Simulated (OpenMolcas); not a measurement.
# NBrO (nitrosyl bromide) at 5 levels

We compute a comparison of 5 runs (HF/3-21G, HF/6-31G, HF/def2-SVP, PBE0/def2-SVP, B3LYP/6-31G*) of NBrO (nitrosyl bromide). 

Program for the calculation: OpenMolcas 26.06.

5 further runs of the same task are left out: 2 that didn't finish, 3 set aside as unsound or not needed.

**1. Starting point**

The species is NBrO (3 atoms), meant as a singlet with charge 0. SMILES: `O=NBr`. The coordinates come from a GFN2-xTB relaxation.

Bond lengths: O1–N2 1.157 Å, N2–Br3 1.983 Å. Angles: O1–N2–Br3 116.9°.

**2. Energy and gradient at HF/3-21G (run 1)**

File mol.inp:

```
&GATEWAY
 BasLib=$CurrDir
 Coord
 3
 angstrom
 O        0.940720      -0.638530       0.448830
 N       -0.074760      -0.582070      -0.103500
 Br      -0.865960       1.220600      -0.345330
 Basis=3-21G
 Group=NoSym

&SEWARD

&SCF
 Thresholds=1e-10 1e-07 1e-07 1e-05
 PrOrbitals=0

&ALASKA
```

The basis set 3-21G is read from a file made from the Basis Set Exchange's data (not shown).

Run with:

```console
export MOLCAS_MEM=1860
pymolcas mol.inp > mol.log
```

The log of the run:

```text
--- Start Module: gateway ---
[...]
--- Stop Module: gateway /rc=_RC_ALL_IS_WELL_ ---
[...]
      Basis functions           40
[...]
--- Start Module: scf ---
[...]
       Convergence after  16 Iterations
[...]
::    Total SCF energy                              -2688.5051620763
[...]
      Total spin, S                                     0.0000000000
[...]
      Total electronic charge=   50.000000
      Total            charge=   -0.000000
[...]
      Dipole Moment (debye):
      Origin of the operator (angstrom)=   -0.4989    0.7158   -0.1976
                   X=  5.3444E-02               Y= -2.7293E-01               Z=  1.3203E-04           Total=  2.7811E-01
      Quadrupole Moment (debye*angstrom):
[...]
--- Stop Module: scf /rc=_RC_ALL_IS_WELL_ ---
--- Start Module: alaska ---
[...]
 *              Molecular gradients               *
 **************************************************
  Irreducible representation: a
 ------------------------------------------------------------------------------------------
                              X                       Y                       Z
 ------------------------------------------------------------------------------------------
  O1               -6.59759010298799E-03   -6.99957138811858E-03   -4.37809612278528E-03
  N2                3.41544048985121E-03    2.37042876721887E-02    4.41889598628764E-03
  BR3               3.18214961312790E-03   -1.67047162840746E-02   -4.07998634877060E-05
 ------------------------------------------------------------------------------------------
--- Stop Module: alaska /rc=_RC_ALL_IS_WELL_ ---
[...]
```

Wall time 2.2 s (1 thread of Arm Neoverse V1, shared host); peak memory 0.37 GiB.

**3. Energy and forces at HF/6-31G (run 2)**

File mol.inp:

```
>>> EXPORT MOLCAS_PRINT=2
&GATEWAY
BasLib = $CurrDir
Coord
3
angstrom
O        0.940720      -0.638530       0.448830
N       -0.074760      -0.582070      -0.103500
Br      -0.865960       1.220600      -0.345330
Basis = 6-31G
Group = NoSym
&SEWARD
&SCF
Thresholds = 1e-10 1e-07 1e-07 1e-05
PrOrbitals = 0
&ALASKA
```

The basis set 6-31G is read from a file made from the Basis Set Exchange's data (not shown).

Run with:

```console
export MOLCAS_MEM=1860
pymolcas mol.inp > mol.log
```

The log of the run:

```text
--- Start Module: gateway ---
[...]
--- Stop Module: gateway /rc=_RC_ALL_IS_WELL_ ---
[...]
      Basis functions           45
[...]
--- Start Module: scf ---
[...]
       Convergence after  18 Iterations
[...]
::    Total SCF energy                              -2701.1692296569
[...]
      Total spin, S                                     0.0000000000
[...]
      Total electronic charge=   50.000000
      Total            charge=   -0.000000
[...]
      Dipole Moment (debye):
      Origin of the operator (angstrom)=   -0.4989    0.7158   -0.1976
                   X=  9.9754E-03               Y= -2.5298E-01               Z= -2.1632E-02           Total=  2.5410E-01
      Quadrupole Moment (debye*angstrom):
[...]
--- Stop Module: scf /rc=_RC_ALL_IS_WELL_ ---
--- Start Module: alaska ---
[...]
 *              Molecular gradients               *
 **************************************************
  Irreducible representation: a
 ------------------------------------------------------------------------------------------
                              X                       Y                       Z
 ------------------------------------------------------------------------------------------
  O1                9.17464965969828E-03   -5.27590131304656E-03    4.47934332255073E-03
  N2               -1.49742041165792E-02    2.46063481899021E-02   -5.59632522413711E-03
  BR3               5.79955445691205E-03   -1.93304468768716E-02    1.11698190158549E-03
 ------------------------------------------------------------------------------------------
--- Stop Module: alaska /rc=_RC_ALL_IS_WELL_ ---
[...]
```

Run time: 3.6 s. Hardware: 1 thread of Arm Neoverse V1, shared host; peak memory 0.38 GiB.

Runs 3 to 4 aren't shown in full; the table further down has their settings and results.

**4. Energy and forces at B3LYP/6-31G(d) (Cartesian functions) (run 5)**

File coord.xyz:

```xyz
3

O      0.940720    -0.638530     0.448830
N     -0.074760    -0.582070    -0.103500
Br    -0.865960     1.220600    -0.345330
```

File run.input:

```
&GATEWAY
BASLIB=$CurrDir
COORD=coord.xyz
BASIS=6-31Gs
GROUP=NoSym
&SEWARD
GRIDINPUT
Grid=UltraFine
End of Grid
&SCF
KSDFT=B3LYP
THRESHOLDS=1e-10 1e-07 1e-07 1e-05
PRORBITALS=1 1
&ALASKA
```

The basis set 6-31G* is read from a file made from the Basis Set Exchange's data (not shown).

Run with:

```console
export MOLCAS_MEM=1860
pymolcas run.input > run.log
```

The log of the run:

```text
--- Start Module: gateway ---
[...]
--- Stop Module: gateway /rc=_RC_ALL_IS_WELL_ ---
[...]
      Basis functions           65
[...]
--- Start Module: scf ---
[...]
       Convergence after  21 Iterations
[...]
::    Total KS-DFT energy                           -2703.7740668555
[...]
      Total spin, S                                     0.0000000000
[...]
      Total electronic charge=   50.000000
      Total            charge=   -0.000000
[...]
      Dipole Moment (debye):
      Origin of the operator (angstrom)=   -0.4989    0.7158   -0.1976
                   X=  4.9847E-01               Y= -7.0689E-01               Z=  1.9832E-01           Total=  8.8741E-01
      Quadrupole Moment (debye*angstrom):
[...]
--- Stop Module: scf /rc=_RC_ALL_IS_WELL_ ---
[...]
--- Start Module: alaska ---
[...]
 *              Molecular gradients               *
 **************************************************
  Irreducible representation: a
 ------------------------------------------------------------------------------------------
                              X                       Y                       Z
 ------------------------------------------------------------------------------------------
  O1               -1.42815001371588E-03   -3.35945483714895E-03   -1.14539463272401E-03
  N2               -9.84182575445125E-03    3.34506214257644E-02   -1.82617252033435E-03
  BR3               1.12699757681387E-02   -3.00911665886048E-02    2.97156715304059E-03
 ------------------------------------------------------------------------------------------
--- Stop Module: alaska /rc=_RC_ALL_IS_WELL_ ---
[...]
```

Run time: 14 s. Hardware: 1 thread of Arm Neoverse V1, shared host; peak memory 0.4 GiB.

**5. The series**

```
run                               level  integration grid  Cartesian functions   energy (Eh)  dipole moment (D)  HOMO energy (eV)  LUMO energy (eV)  wall time
  1                            HF/3-21G                 –                   no  -2688.505162               0.28            -10.92              1.62      2.2 s
  2                            HF/6-31G                 –                   no  -2701.169230               0.25            -11.39              0.97      3.6 s
  3                         HF/def2-SVP                 –                   no  -2701.190459               0.41            -11.22              1.34      4.2 s
  4                       PBE0/def2-SVP         UltraFine                   no  -2703.195829               0.67             -8.01             -3.50       11 s
  5  B3LYP/6-31G* (Cartesian functions)         UltraFine                  yes  -2703.774067               0.89             -7.80             -3.71       14 s
```

**6. Outcome**

```
                       quantity           value
            run 5: total energy  -2703.77407 Eh
           run 5: dipole moment          0.89 D
             run 5: HOMO energy        -7.80 eV
             run 5: LUMO energy        -3.71 eV
           run 5: HOMO–LUMO gap         4.09 eV
run 5: largest force on an atom      1.795 eV/Å
```

**Reading.** The dipole moment (its size) runs from 0.25 D (HF/6-31G) to 0.89 D (B3LYP/6-31G*). The two ends differ in method and basis. The HOMO–LUMO gap runs from 4.09 eV (B3LYP/6-31G*) to 12.57 eV (HF/def2-SVP). Totals of different functionals can't be ranked against each other. All runs together took 35 s, the longest 14 s.
